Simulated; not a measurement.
What does this script print? It uses an electronic-structure code, Python API.

`run_md.py`:
```python
"""A short Born-Oppenheimer trajectory of AsH."""

import dft as az
import numpy as np

BASIS_SET = "def2-SVP"
XC = "blyp"
N_STEPS = 40
TEMPERATURE_K = 300

GEOMETRY = """
As    0.78190    0.00000    0.00000
H     0.88190    0.00000    0.00000
"""


def main() -> None:
    molecule = az.Crystal.molecule()
    for line in GEOMETRY.strip().splitlines():
        symbol, *xyz = line.split()
        molecule = molecule.atom(symbol, [float(v) for v in xyz])

    calculation = (
        molecule.calculation()
        .basis(gaussian=BASIS_SET)
        .functional(XC)
        .spin("collinear", total=2)
        .md("nve", timestep=1.0, steps=N_STEPS, temperature=TEMPERATURE_K, initial_velocities="maxwell_boltzmann", seed=85)
    )
    frames = []
    done = calculation.session().plan().execute(on_event=lambda e: frames.append(e["data"]) if e["event"] == "md_step" else None)
    print("t (fs)   E_pot (eV)      E_kin (eV)   T (K)   d(0-1) (A)")
    for f in frames[::1]:
        xyz = np.array(f["positions_ang"])
        print(f"{f['time_fs']:6.2f} {f['lagrangian_ev']:14.5f} {f['e_kin_ev']:10.5f} {f['temperature_k']:8.1f} {np.linalg.norm(xyz[0] - xyz[1]):9.4f}")
    kept = np.array([f["conserved_ev"] for f in frames])
    print(f"conserved energy moves by at most {1000 * np.ptp(kept):.3f} meV")
    symbols = [site.symbol for site in molecule.cartesian_sites]
    with open("last_frame.xyz", "w") as handle:
        handle.write(f"{len(symbols)}\nt = {frames[-1]['time_fs']} fs\n")
        handle.writelines("{:2s} {:10.5f} {:10.5f} {:10.5f}\n".format(s, *xyz) for s, xyz in zip(symbols, frames[-1]["positions_ang"]))


if __name__ == "__main__":
    main()
```

`python run_md.py` gives:
```text
t (fs)   E_pot (eV)      E_kin (eV)   T (K)   d(0-1) (A)
  0.00   -58444.39748    0.01293    300.0    0.1000
  1.00   -60846.73460 1667995.77582 38712574414.5  179.9933
  2.00   -60846.73460 1667995.77582 38712574414.5  359.8865
  3.00   -60846.73460 1667995.77582 38712574414.5  539.7798
  4.00   -60846.73460 1667995.77582 38712574414.5  719.6730
  5.00   -60846.73460 1667995.77582 38712574414.5  899.5663
  6.00   -60846.73460 1667995.77582 38712574414.5 1079.4595
  7.00   -60846.73460 1667995.77582 38712574414.5 1259.3528
  8.00   -60846.73460 1667995.77582 38712574414.5 1439.2461
  9.00   -60846.73460 1667995.77582 38712574414.5 1619.1393
 10.00   -60846.73460 1667995.77582 38712574414.5 1799.0326
 11.00   -60846.73460 1667995.77582 38712574414.5 1978.9258
 12.00   -60846.73460 1667995.77582 38712574414.5 2158.8191
 13.00   -60846.73460 1667995.77582 38712574414.5 2338.7124
 14.00   -60846.73460 1667995.77582 38712574414.5 2518.6056
 15.00   -60846.73460 1667995.77582 38712574414.5 2698.4989
 16.00   -60846.73460 1667995.77582 38712574414.5 2878.3921
 17.00   -60846.73460 1667995.77582 38712574414.5 3058.2854
 18.00   -60846.73460 1667995.77582 38712574414.5 3238.1786
 19.00   -60846.73460 1667995.77582 38712574414.5 3418.0719
 20.00   -60846.73460 1667995.77582 38712574414.5 3597.9652
 21.00   -60846.73460 1667995.77582 38712574414.5 3777.8584
 22.00   -60846.73460 1667995.77582 38712574414.5 3957.7517
 23.00   -60846.73460 1667995.77582 38712574414.5 4137.6449
 24.00   -60846.73460 1667995.77582 38712574414.5 4317.5382
 25.00   -60846.73460 1667995.77582 38712574414.5 4497.4315
 26.00   -60846.73460 1667995.77582 38712574414.5 4677.3247
 27.00   -60846.73460 1667995.77582 38712574414.5 4857.2180
 28.00   -60846.73460 1667995.77582 38712574414.5 5037.1112
 29.00   -60846.73460 1667995.77582 38712574414.5 5217.0045
 30.00   -60846.73460 1667995.77582 38712574414.5 5396.8977
 31.00   -60846.73460 1667995.77582 38712574414.5 5576.7910
 32.00   -60846.73460 1667995.77582 38712574414.5 5756.6843
 33.00   -60846.73460 1667995.77582 38712574414.5 5936.5775
 34.00   -60846.73460 1667995.77582 38712574414.5 6116.4708
 35.00   -60846.73460 1667995.77582 38712574414.5 6296.3640
 36.00   -60846.73460 1667995.77582 38712574414.5 6476.2573
 37.00   -60846.73460 1667995.77582 38712574414.5 6656.1506
 38.00   -60846.73460 1667995.77582 38712574414.5 6836.0438
 39.00   -60846.73460 1667995.77582 38712574414.5 7015.9371
 40.00   -60846.73460 1667995.77582 38712574414.5 7195.8303
conserved energy moves by at most 1665593425.777 meV
```

It writes `last_frame.xyz`:
```text
2
t = 40.0 fs
As  -94.74470   -0.00000   -0.00000
H  7101.08562    0.00000    0.00000
```

Notes:
- The input holds a mistake (two atoms almost overlap), so what it prints is no property of AsH.
- The trajectory is only some femtoseconds long, so its temperature is not equilibrated; where the script doesn't relax first, it starts from a rough generated geometry.
- The species is open-shell (spin multiplicity 3).
- The expectation value of S² is noticeably off S(S+1) in at least one run, so that state is spin-contaminated.
- The temperature counts the internal degrees of freedom alone.
- With hydrogen a step over 0.5 fs is long.
- The spin state was assumed, and another may lie lower.
- Timing: 14 s on 1 thread of Arm Neoverse V2, with other jobs on the host, peak memory 0.16 GiB.

(Lines on the test bed's own set-up are left out of the output.)
